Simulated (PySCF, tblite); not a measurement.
# SrH4F4 (+2), an ion with solvent molecules: infrared bands, interaction energy, NMR shifts, spin-spin couplings and electronic excitations, part 2 of 3

tblite 0.8.0 and PySCF 2.14.0. Atoms count from 0, parts from 1. Earlier steps stand in the parts before.

## 6. Shielding tensors: PBE0/def2-SVP+pcSseg-1

What the job is given:

```
{"job": {"kind": "nmr", "xc": "PBE0", "basis": {"default": "pcSseg-1", "Sr": "def2-SVP"}}, "charge": 2, "multiplicity": 1, "parts": [{"atoms": "0-0", "charge": 2, "multiplicity": 1}, {"atoms": "1-2", "charge": 0, "multiplicity": 1}, {"atoms": "3-4", "charge": 0, "multiplicity": 1}, {"atoms": "5-6", "charge": 0, "multiplicity": 1}, {"atoms": "7-8", "charge": 0, "multiplicity": 1}]}
Sr    -0.065635    -0.390481     1.523477
F      1.919805    -0.996761     2.744267
H      2.697052    -1.229889     3.217101
F     -1.886723     0.848795     2.493442
H     -2.602056     1.329525     2.866486
F      0.777409     1.289233     0.015333
H      1.098830     1.937300    -0.583555
F     -1.142227    -2.496100     1.071736
H     -1.554979    -3.320150     0.890721
```

With the program's defaults for keys left out, this is: GIAO PBE0/pcSseg-1 Sr:def2-SVP NMR shielding, scalar relativity only through core potentials, gas phase.

The program printed:

```text
coarse grid: 39176 points
cycle   1  E = -430.7977804732  dE = -1.077e+01  |g| = 1.743e+00  |ddm| = 3.743e+00
cycle   2  E = -431.2256491394  dE = -4.279e-01  |g| = 1.490e+00  |ddm| = 3.130e+00
cycle   3  E = -431.5690687843  dE = -3.434e-01  |g| = 5.302e-01  |ddm| = 9.915e-01
cycle   4  E = -431.6063340306  dE = -3.727e-02  |g| = 3.345e-02  |ddm| = 2.651e-01
cycle   5  E = -431.6065539512  dE = -2.199e-04  |g| = 7.470e-03  |ddm| = 2.858e-02
cycle   6  E = -431.6065626720  dE = -8.721e-06  |g| = 8.930e-04  |ddm| = 4.077e-03
final grid: 81952 points
cycle   7  E = -431.6065786784  dE = -1.460e-06  |g| = 1.163e-03  |ddm| = 1.570e-03
cycle   8  E = -431.6065785896  dE =  8.872e-08  |g| = 1.430e-03  |ddm| = 9.517e-04
cycle   9  E = -431.6065788589  dE = -2.692e-07  |g| = 6.231e-05  |ddm| = 5.409e-04
cycle  10  E = -431.6065788594  dE = -5.531e-10  |g| = 6.569e-06  |ddm| = 2.916e-05
converged SCF energy = -431.6065788594

GIAO shielding tensors (ppm)
atom      isotropic    diamagn.    paramagn.     s11        s22        s33       span
  0 Sr         nan         nan         nan        nan        nan        nan        nan
  1 F      393.856     465.013     -71.157    348.000    348.149    485.418    137.418
  2 H       24.269      24.456      -0.187     15.243     15.361     42.202     26.959
  3 F      393.647     465.061     -71.414    347.623    347.853    485.465    137.841
  4 H       24.266      24.523      -0.257     15.225     15.354     42.218     26.992
  5 F      394.171     465.387     -71.216    348.129    348.455    485.930    137.800
  6 H       24.272      24.873      -0.602     15.235     15.360     42.221     26.986
  7 F      393.904     465.120     -71.216    347.775    348.094    485.844    138.069
  8 H       24.264      24.591      -0.326     15.237     15.355     42.202     26.965

== part 1 alone, relaxed ==
coarse grid: 8088 points
cycle   1  E = -29.3739100941  dE = -1.040e+01  |g| = 1.479e+00  |ddm| = 3.145e+00
cycle   2  E = -30.0399579128  dE = -6.660e-01  |g| = 2.093e-01  |ddm| = 2.465e+00
cycle   3  E = -30.0559555650  dE = -1.600e-02  |g| = 1.011e-02  |ddm| = 4.095e-01
cycle   4  E = -30.0559912921  dE = -3.573e-05  |g| = 9.698e-05  |ddm| = 1.956e-02
cycle   5  E = -30.0559912956  dE = -3.498e-09  |g| = 1.692e-06  |ddm| = 1.844e-04
final grid: 14048 points
cycle   6  E = -30.0559913126  dE = -1.315e-12  |g| = 2.263e-07  |ddm| = 3.898e-06
converged SCF energy = -30.0559913126

GIAO shielding tensors (ppm)
atom      isotropic    diamagn.    paramagn.     s11        s22        s33       span
  0 Sr         nan         nan         nan        nan        nan        nan        nan

== part 2 alone, relaxed ==
coarse grid: 1712 points
cycle   1  E = -100.2872196540  dE = -3.896e-02  |g| = 4.914e-01  |ddm| = 8.688e-01
cycle   2  E = -100.2732131824  dE =  1.401e-02  |g| = 6.191e-01  |ddm| = 4.848e-01
cycle   3  E = -100.3250649653  dE = -5.185e-02  |g| = 1.834e-02  |ddm| = 2.498e-01
cycle   4  E = -100.3251134376  dE = -4.847e-05  |g| = 3.248e-03  |ddm| = 8.720e-03
cycle   5  E = -100.3251147339  dE = -1.296e-06  |g| = 6.594e-05  |ddm| = 1.213e-03
final grid: 16976 points
cycle   6  E = -100.3345041707  dE = -9.129e-06  |g| = 3.252e-03  |ddm| = 6.198e-03
cycle   7  E = -100.3345035329  dE =  6.378e-07  |g| = 3.959e-03  |ddm| = 2.800e-03
cycle   8  E = -100.3345055686  dE = -2.036e-06  |g| = 3.015e-05  |ddm| = 1.524e-03
cycle   9  E = -100.3345055688  dE = -1.866e-10  |g| = 5.758e-06  |ddm| = 2.157e-05
converged SCF energy = -100.3345055688

GIAO shielding tensors (ppm)
atom      isotropic    diamagn.    paramagn.     s11        s22        s33       span
  0 F      410.490     464.814     -54.323    374.651    374.651    482.168    107.517
  1 H       29.249      29.555      -0.306     21.944     21.944     43.859     21.914
```

Run time: 10 s. Hardware: 1 thread of Intel Xeon Platinum 8259CL at 2.50GHz, shared host; peak memory 0.5 GiB.

The references, computed at this level on geometries of the same kind, shield at (ppm): 1H TMS 31.27, 19F CFCl3 177.2. Their shielding less the atom's gives the shift. The references are single molecules in the gas phase, so shifts against H2O, NH3, PH3, H3PO4 or CFCl3 are not on the usual liquid scales and can be off by tens of ppm.

| atoms | environment | σ (ppm) | δ (ppm) |
| --- | --- | --- | --- |
| H8 | hydrogen on a fluorine bonded to Sr | 24.26 | 7.00 |
| H4 | hydrogen on a fluorine bonded to Sr | 24.27 | 7.00 |
| H2 | hydrogen on a fluorine bonded to Sr | 24.27 | 7.00 |
| H6 | hydrogen on a fluorine bonded to Sr | 24.27 | 7.00 |
| F3 | fluorine bonded to Sr, H | 393.6 | -216.4 |
| F1 | fluorine bonded to Sr, H | 393.9 | -216.6 |
| F7 | fluorine bonded to Sr, H | 393.9 | -216.7 |
| F5 | fluorine bonded to Sr, H | 394.2 | -216.9 |

Atoms past Kr carry core potentials, so their printed shieldings have no meaning and are left out of the table.

Charges from the same density, by scheme (e):

| atoms | Mulliken | ESP fit |
| --- | --- | --- |
| Sr0 | 1.52 | 1.92 |
| F1 | -0.29 | -0.61 |
| F3 | -0.29 | -0.60 |
| F5 | -0.29 | -0.61 |
| F7 | -0.29 | -0.61 |

Mayer bond orders: Sr0–F1 0.22, Sr0–F3 0.22, Sr0–F5 0.22, Sr0–F7 0.22.

With diffuse functions Mulliken charges and Mayer bond orders lose their meaning; the other schemes are steadier.

What binding changes (parts relaxed alone, same level, their own basis):

| atom | σ alone (ppm) | σ in the cluster | shift on binding (ppm) |
| --- | --- | --- | --- |
| F3 | 410.49 | 393.65 | +16.84 |
| F1 | 410.49 | 393.86 | +16.63 |
| F7 | 410.49 | 393.90 | +16.59 |
| F5 | 410.49 | 394.17 | +16.32 |
| H8 | 29.25 | 24.26 | +4.99 |
| H4 | 29.25 | 24.27 | +4.98 |
| H2 | 29.25 | 24.27 | +4.98 |
| H6 | 29.25 | 24.27 | +4.98 |

## 7. Indirect couplings: B3LYP/def2-TZVP+pcJ-1

What the job is given:

```
{"job": {"kind": "j", "xc": "B3LYP", "basis": "pcJ-1"}, "charge": 2, "multiplicity": 1, "parts": [{"atoms": "0-0", "charge": 2, "multiplicity": 1}, {"atoms": "1-2", "charge": 0, "multiplicity": 1}, {"atoms": "3-4", "charge": 0, "multiplicity": 1}, {"atoms": "5-6", "charge": 0, "multiplicity": 1}, {"atoms": "7-8", "charge": 0, "multiplicity": 1}]}
Sr    -0.065635    -0.390481     1.523477
F      1.919805    -0.996761     2.744267
H      2.697052    -1.229889     3.217101
F     -1.886723     0.848795     2.493442
H     -2.602056     1.329525     2.866486
F      0.777409     1.289233     0.015333
H      1.098830     1.937300    -0.583555
F     -1.142227    -2.496100     1.071736
H     -1.554979    -3.320150     0.890721
```

With the program's defaults for keys left out, this is: B3LYP/pcJ-1 Sr:def2-TZVP indirect spin-spin coupling, non-relativistic, gas phase.

The program printed:

```text
coarse grid: 39176 points
cycle   1  E = -431.9302454805  dE = -9.844e-01  |g| = 9.363e-01  |ddm| = 2.900e+00
cycle   2  E = -431.8689240089  dE =  6.132e-02  |g| = 1.224e+00  |ddm| = 1.006e+00
cycle   3  E = -432.0653559237  dE = -1.964e-01  |g| = 1.045e-01  |ddm| = 4.750e-01
cycle   4  E = -432.0671068329  dE = -1.751e-03  |g| = 7.818e-03  |ddm| = 7.795e-02
cycle   5  E = -432.0671144794  dE = -7.647e-06  |g| = 7.995e-04  |ddm| = 3.209e-03
final grid: 81952 points
cycle   6  E = -432.0671415937  dE = -2.183e-06  |g| = 9.863e-04  |ddm| = 2.430e-03
cycle   7  E = -432.0671415231  dE =  7.064e-08  |g| = 1.263e-03  |ddm| = 8.853e-04
cycle   8  E = -432.0671417267  dE = -2.036e-07  |g| = 9.533e-05  |ddm| = 4.664e-04
cycle   9  E = -432.0671417280  dE = -1.252e-09  |g| = 1.527e-05  |ddm| = 5.807e-05
cycle  10  E = -432.0671417280  dE = -4.991e-11  |g| = 4.556e-06  |ddm| = 1.296e-05
converged SCF energy = -432.0671417280

Indirect spin-spin couplings (Hz)
  i      j    bonds     total        FC       PSO       DSO        SD
  1 F    2 H    1    627.395   489.194   145.109     0.679    -7.587
  1 F    3 F    2      6.985     7.543    -0.589    -0.037     0.067
  1 F    4 H    3      0.196     0.351     0.913    -1.041    -0.027
  1 F    5 F    2      0.014     0.887    -0.738     0.119    -0.254
  1 F    6 H    3     -0.263    -0.017     0.821    -1.098     0.030
  1 F    7 F    2      0.356     1.159    -0.704     0.099    -0.197
  1 F    8 H    3     -0.238    -0.002     0.817    -1.076     0.023
  2 H    3 F    3      0.196     0.351     0.909    -1.038    -0.027
  2 H    4 H    4     -0.153     0.010     1.314    -1.475    -0.002
  2 H    5 F    3     -0.271    -0.018     0.800    -1.082     0.029
  2 H    6 H    4     -0.190    -0.002     1.329    -1.515    -0.002
  2 H    7 F    3     -0.239    -0.001     0.822    -1.083     0.023
  2 H    8 H    4     -0.187    -0.002     1.324    -1.506    -0.002
  3 F    4 H    1    627.129   488.836   145.175     0.692    -7.573
  3 F    5 F    2     -0.132     0.866    -0.827     0.143    -0.315
  3 F    6 H    3     -0.291    -0.031     0.802    -1.103     0.041
  3 F    7 F    2      0.071     0.988    -0.764     0.127    -0.280
  3 F    8 H    3     -0.269    -0.020     0.818    -1.101     0.035
  4 H    5 F    3     -0.294    -0.028     0.795    -1.101     0.040
  4 H    6 H    4     -0.193    -0.002     1.331    -1.521    -0.002
  4 H    7 F    3     -0.279    -0.020     0.797    -1.089     0.034
  4 H    8 H    4     -0.191    -0.002     1.330    -1.518    -0.002
  5 F    6 H    1    626.397   488.098   145.193     0.680    -7.575
  5 F    7 F    2     12.681    13.119    -0.243    -0.082    -0.113
  5 F    8 H    3      0.533     0.649     0.941    -1.028    -0.029
  6 H    7 F    3      0.542     0.660     0.937    -1.025    -0.030
  7 F    8 H    1    626.782   488.688   145.007     0.674    -7.587

== part 2 alone, relaxed ==
coarse grid: 1712 points
cycle   1  E = -100.3928646457  dE = -3.065e-02  |g| = 5.286e-01  |ddm| = 6.932e-01
cycle   2  E = -100.3654054280  dE =  2.746e-02  |g| = 7.300e-01  |ddm| = 5.187e-01
cycle   3  E = -100.4351665935  dE = -6.976e-02  |g| = 2.142e-02  |ddm| = 2.797e-01
cycle   4  E = -100.4352309712  dE = -6.438e-05  |g| = 4.180e-03  |ddm| = 1.049e-02
cycle   5  E = -100.4352329581  dE = -1.987e-06  |g| = 7.828e-05  |ddm| = 1.448e-03
final grid: 16976 points
cycle   6  E = -100.4417513825  dE = -4.264e-05  |g| = 2.791e-03  |ddm| = 5.256e-03
cycle   7  E = -100.4417508157  dE =  5.668e-07  |g| = 3.459e-03  |ddm| = 2.315e-03
cycle   8  E = -100.4417523114  dE = -1.496e-06  |g| = 1.354e-04  |ddm| = 1.297e-03
cycle   9  E = -100.4417523133  dE = -1.869e-09  |g| = 9.688e-06  |ddm| = 4.628e-05
cycle  10  E = -100.4417523133  dE = -1.356e-11  |g| = 9.933e-07  |ddm| = 5.180e-06
converged SCF energy = -100.4417523133

Indirect spin-spin couplings (Hz)
  i      j    bonds     total        FC       PSO       DSO        SD
  0 F    1 H    1    364.894   153.310   218.328     0.320    -7.064
```

Wall time 30 s (1 thread of Intel Xeon Platinum 8259CL at 2.50GHz, shared host); peak memory 0.78 GiB.

Couplings of 1 Hz or more, nine at most for each number of bonds (isotopes 19F, 1H):

| pair | bonds | J (Hz) | Fermi contact (Hz) |
| --- | --- | --- | --- |
| F1–H2 | 1 | 627.4 | 489.2 |
| F3–H4 | 1 | 627.1 | 488.8 |
| F7–H8 | 1 | 626.8 | 488.7 |
| F5–H6 | 1 | 626.4 | 488.1 |
| F5–F7 | 2 | 12.7 | 13.1 |
| F1–F3 | 2 | 7.0 | 7.5 |

The response was solved for the nuclei of F, H alone, so couplings that need other nuclei can be missing.

What binding changes (parts relaxed alone, same level, their own basis):

| pair | alone (Hz) | in the cluster | change (Hz) |
| --- | --- | --- | --- |
| F1–H2 | 364.9 | 627.4 | +262.5 |
| F3–H4 | 364.9 | 627.1 | +262.2 |
| F7–H8 | 364.9 | 626.8 | +261.9 |
| F5–H6 | 364.9 | 626.4 | +261.5 |

## 8. TDDFT and polarisability: wB97X-D/def2-SVPD

What the job is given:

```
{"job": {"kind": "uv", "xc": "wB97X-D", "basis": "def2-SVPD", "nstates": 6, "ntriplets": 2, "ip": false}, "charge": 2, "multiplicity": 1, "parts": [{"atoms": "0-0", "charge": 2, "multiplicity": 1}, {"atoms": "1-2", "charge": 0, "multiplicity": 1}, {"atoms": "3-4", "charge": 0, "multiplicity": 1}, {"atoms": "5-6", "charge": 0, "multiplicity": 1}, {"atoms": "7-8", "charge": 0, "multiplicity": 1}]}
Sr    -0.065635    -0.390481     1.523477
F      1.919805    -0.996761     2.744267
H      2.697052    -1.229889     3.217101
F     -1.886723     0.848795     2.493442
H     -2.602056     1.329525     2.866486
F      0.777409     1.289233     0.015333
H      1.098830     1.937300    -0.583555
F     -1.142227    -2.496100     1.071736
H     -1.554979    -3.320150     0.890721
```

Level: TDDFT wB97X-D/def2-SVPD, vertical, gas phase, core orbitals frozen in the response.

The program printed:

```text
coarse grid: 39176 points
cycle   1  E = -431.1087212032  dE = -1.105e+01  |g| = 1.481e+00  |ddm| = 4.270e+00
cycle   2  E = -431.5339677464  dE = -4.252e-01  |g| = 9.219e-01  |ddm| = 3.613e+00
cycle   3  E = -431.6544056472  dE = -1.204e-01  |g| = 3.312e-01  |ddm| = 8.683e-01
cycle   4  E = -431.6703013963  dE = -1.590e-02  |g| = 1.461e-02  |ddm| = 2.333e-01
cycle   5  E = -431.6703606566  dE = -5.926e-05  |g| = 3.207e-03  |ddm| = 3.205e-02
cycle   6  E = -431.6703630385  dE = -2.382e-06  |g| = 4.064e-04  |ddm| = 4.658e-03
final grid: 81952 points
cycle   7  E = -431.6659188974  dE = -1.676e-05  |g| = 9.730e-04  |ddm| = 4.262e-02
cycle   8  E = -431.6659191430  dE = -2.455e-07  |g| = 5.314e-04  |ddm| = 3.548e-03
cycle   9  E = -431.6659191811  dE = -3.809e-08  |g| = 2.327e-04  |ddm| = 4.957e-04
cycle  10  E = -431.6659191904  dE = -9.313e-09  |g| = 2.304e-05  |ddm| = 2.555e-04
cycle  11  E = -431.6659191905  dE = -1.814e-10  |g| = 3.635e-06  |ddm| = 4.737e-05
converged SCF energy = -431.6659191905

Static polarisability (au): isotropic 27.877, principal 25.593 28.837 29.201

Singlet excitations
state   eV       nm        f      main configurations
  1  11.9442    103.8   0.00124   H->L 0.69
  2  11.9615    103.7   0.00435   H-1->L 0.61
  3  11.9625    103.6   0.00406   H-2->L 0.62
  4  12.0177    103.2   0.06389   H-3->L 0.43, H-6->L 0.16, H-5->L 0.08
  5  12.0283    103.1   0.05936   H-3->L 0.21, H-5->L 0.18, H-6->L 0.16
  6  12.0341    103.0   0.08824   H-4->L 0.54

Triplet excitations (Tamm-Dancoff, eV): 11.6090 11.6212

== part 2 alone, relaxed ==
coarse grid: 1712 points
cycle   1  E = -100.3061897527  dE = -9.516e-02  |g| = 4.314e-01  |ddm| = 9.669e-01
cycle   2  E = -100.3076307145  dE = -1.441e-03  |g| = 4.613e-01  |ddm| = 4.636e-01
cycle   3  E = -100.3391799701  dE = -3.155e-02  |g| = 2.552e-02  |ddm| = 2.237e-01
cycle   4  E = -100.3392686214  dE = -8.865e-05  |g| = 2.651e-03  |ddm| = 1.254e-02
cycle   5  E = -100.3392705647  dE = -1.943e-06  |g| = 3.150e-04  |ddm| = 2.861e-03
final grid: 16976 points
cycle   6  E = -100.3490332194  dE = -1.743e-05  |g| = 2.242e-03  |ddm| = 3.171e-02
cycle   7  E = -100.3490335173  dE = -2.979e-07  |g| = 2.375e-03  |ddm| = 5.892e-03
cycle   8  E = -100.3490343419  dE = -8.246e-07  |g| = 1.263e-04  |ddm| = 1.101e-03
cycle   9  E = -100.3490343516  dE = -9.616e-09  |g| = 1.692e-05  |ddm| = 6.437e-04
cycle  10  E = -100.3490343517  dE = -1.769e-10  |g| = 4.061e-06  |ddm| = 3.211e-05
converged SCF energy = -100.3490343517

Static polarisability (au): isotropic 5.480, principal 5.037 5.037 6.367

Singlet excitations
state   eV       nm        f      main configurations
  1  10.5119    117.9   0.03341   H->L 0.97
  2  10.5119    117.9   0.03340   H-1->L 0.97
  3  14.3186     86.6   0.14499   H-2->L 0.80, H->L+3 0.09, H-1->L+2 0.09
  4  14.4930     85.5   0.00000   H->L+2 0.46, H-1->L+3 0.46
  5  14.4937     85.5   0.00000   H-1->L+2 0.46, H->L+3 0.46
  6  14.5236     85.4   0.02674   H-1->L+1 0.93

Triplet excitations (Tamm-Dancoff, eV): 10.0708 10.0708
```

Run time: 26 s. Hardware: 1 thread of Intel Xeon Platinum 8259CL at 2.50GHz, shared host; peak memory 0.62 GiB.

The orbitals next to the gap, with their largest atomic shares:

| orbital | eV | atoms |
| --- | --- | --- |
| HOMO−3 | -23.96 | F7 31 %, F1 28 %, F5 24 % |
| HOMO−2 | -23.93 | F7 36 %, F3 24 %, F1 21 % |
| HOMO−1 | -23.92 | F1 33 %, F5 30 %, F3 21 % |
| HOMO | -23.90 | F5 39 %, F3 35 %, F1 12 % |
| LUMO | -7.24 | Sr0 69 %, F7 6 %, F5 6 % |
| LUMO+1 | -6.08 | Sr0 79 %, F1 5 %, F3 4 % |
| LUMO+2 | -6.01 | Sr0 79 %, F1 6 %, F3 6 % |

With each of the 6 states as a Gaussian band of 0.4 eV half-width at 1/e, the curve within the window shown has maxima at 104 nm (ε 8,800) L/(mol cm). Beyond the last state computed it falls off for lack of states. The curve at chosen wavelengths:

```tsv
nm	ε (L/mol/cm)
101	4922
102	7174
103	8680
104	8813
105	7583
106	5582
107	3546
108	1961
109	951
```

Ground-state properties from the same run:

| property | computed |
| --- | --- |
| polarisability (Å³) | 4.13 |
| HOMO–LUMO gap (eV) | 16.66 |
| −ε(HOMO) (eV) | 23.90 |

What binding changes (parts relaxed alone, same level, their own basis):

| part | S1 alone (eV) | f | α alone (Å³) |
| --- | --- | --- | --- |
| 2 | 10.51 | 0.033 | 0.81 |
| 3 | 10.51 | 0.033 | 0.81 |
| 4 | 10.51 | 0.033 | 0.81 |
| 5 | 10.51 | 0.033 | 0.81 |

## 9. Infrared spectrum: PBE0-D3(BJ)/def2-SVP

What the job is given:

```
{"job": {"kind": "irdft", "xc": "PBE0", "basis": "def2-SVP", "disp": "d3bj", "grid": 2}, "charge": 2, "multiplicity": 1, "parts": [{"atoms": "0-0", "charge": 2, "multiplicity": 1}, {"atoms": "1-2", "charge": 0, "multiplicity": 1}, {"atoms": "3-4", "charge": 0, "multiplicity": 1}, {"atoms": "5-6", "charge": 0, "multiplicity": 1}, {"atoms": "7-8", "charge": 0, "multiplicity": 1}]}
Sr    -0.065635    -0.390481     1.523477
F      1.919805    -0.996761     2.744267
H      2.697052    -1.229889     3.217101
F     -1.886723     0.848795     2.493442
H     -2.602056     1.329525     2.866486
F      0.777409     1.289233     0.015333
H      1.098830     1.937300    -0.583555
F     -1.142227    -2.496100     1.071736
H     -1.554979    -3.320150     0.890721
```

Method: PBE0-D3(BJ)/def2-SVP harmonic vibrations by differences of gradients, gas phase.

The program printed:

```text
coarse grid: 39176 points
cycle   1  E = -430.5144860588  dE = -1.078e+01  |g| = 1.742e+00  |ddm| = 3.858e+00
cycle   2  E = -430.9161921497  dE = -4.017e-01  |g| = 1.478e+00  |ddm| = 3.275e+00
cycle   3  E = -431.2927131104  dE = -3.765e-01  |g| = 5.001e-01  |ddm| = 1.192e+00
cycle   4  E = -431.3307421673  dE = -3.803e-02  |g| = 2.941e-02  |ddm| = 3.051e-01
cycle   5  E = -431.3309292708  dE = -1.871e-04  |g| = 8.109e-03  |ddm| = 3.481e-02
cycle   6  E = -431.3309396143  dE = -1.034e-05  |g| = 4.805e-04  |ddm| = 5.016e-03
cycle   7  E = -431.3309396475  dE = -3.325e-08  |g| = 1.833e-04  |ddm| = 4.511e-04
final grid: 81952 points
cycle   8  E = -431.3309459668  dE = -1.542e-06  |g| = 6.392e-04  |ddm| = 1.950e-03
cycle   9  E = -431.3309459743  dE = -7.555e-09  |g| = 5.850e-04  |ddm| = 5.628e-04
cycle  10  E = -431.3309460243  dE = -4.991e-08  |g| = 1.154e-04  |ddm| = 3.381e-04
cycle  11  E = -431.3309460263  dE = -2.021e-09  |g| = 5.068e-06  |ddm| = 5.768e-05
cycle  12  E = -431.3309460263  dE = -7.844e-12  |g| = 9.386e-07  |ddm| = 4.600e-06
converged SCF energy = -431.3309460263

mode    cm-1     km/mol
  1     -13.8      0.13
  2      16.9      0.13
  3      23.7      0.27
  4      30.9      0.12
  5      34.7      0.10
  6     257.4      0.36
  7     269.7      0.36
  8     285.3      1.34
  9     286.4      1.48
 10     297.2      3.48
 11     306.6     18.70
 12     309.3     42.07
 13     325.3      8.34
 14     331.6     53.87
 15     338.4    508.90
 16     339.6    610.08
 17     347.5    778.68
 18    3887.7    584.67
 19    3888.9    788.91
 20    3889.3    863.57
 21    3901.5      6.63
```

Wall time 6.5 min (1 thread of Intel Xeon Platinum 8259CL at 2.50GHz, shared host); peak memory 0.49 GiB.

The strongest bands and the atoms that carry them:

| cm⁻¹ | km/mol | atoms |
| --- | --- | --- |
| 338 | 508.9 | H4 34 %, H6 28 %, H2 14 %, H8 11 % |
| 340 | 610.1 | H8 29 %, H6 25 %, H2 23 % |
| 348 | 778.7 | H8 30 %, H6 24 %, H4 24 %, H2 11 % |
| 3888 | 584.7 | H8 62 %, H2 19 %, H4 13 % |
| 3889 | 788.9 | H6 67 %, H8 13 %, H2 11 % |
| 3889 | 863.6 | H4 53 %, H2 41 % |

Strongest bands of the parts alone (cm⁻¹, km/mol): part 2: 4160 (112); part 3: 4160 (112); part 4: 4160 (112); part 5: 4160 (112).

On forming the cluster at 298.15 K and 1 atm (harmonic, kcal/mol): zero-point energy +3.90, all enthalpy terms beyond the electronic energy +1.81, −TΔS +30.30. 1 imaginary mode is left out of these sums, so they are rough.

[end of part 2 of 3]
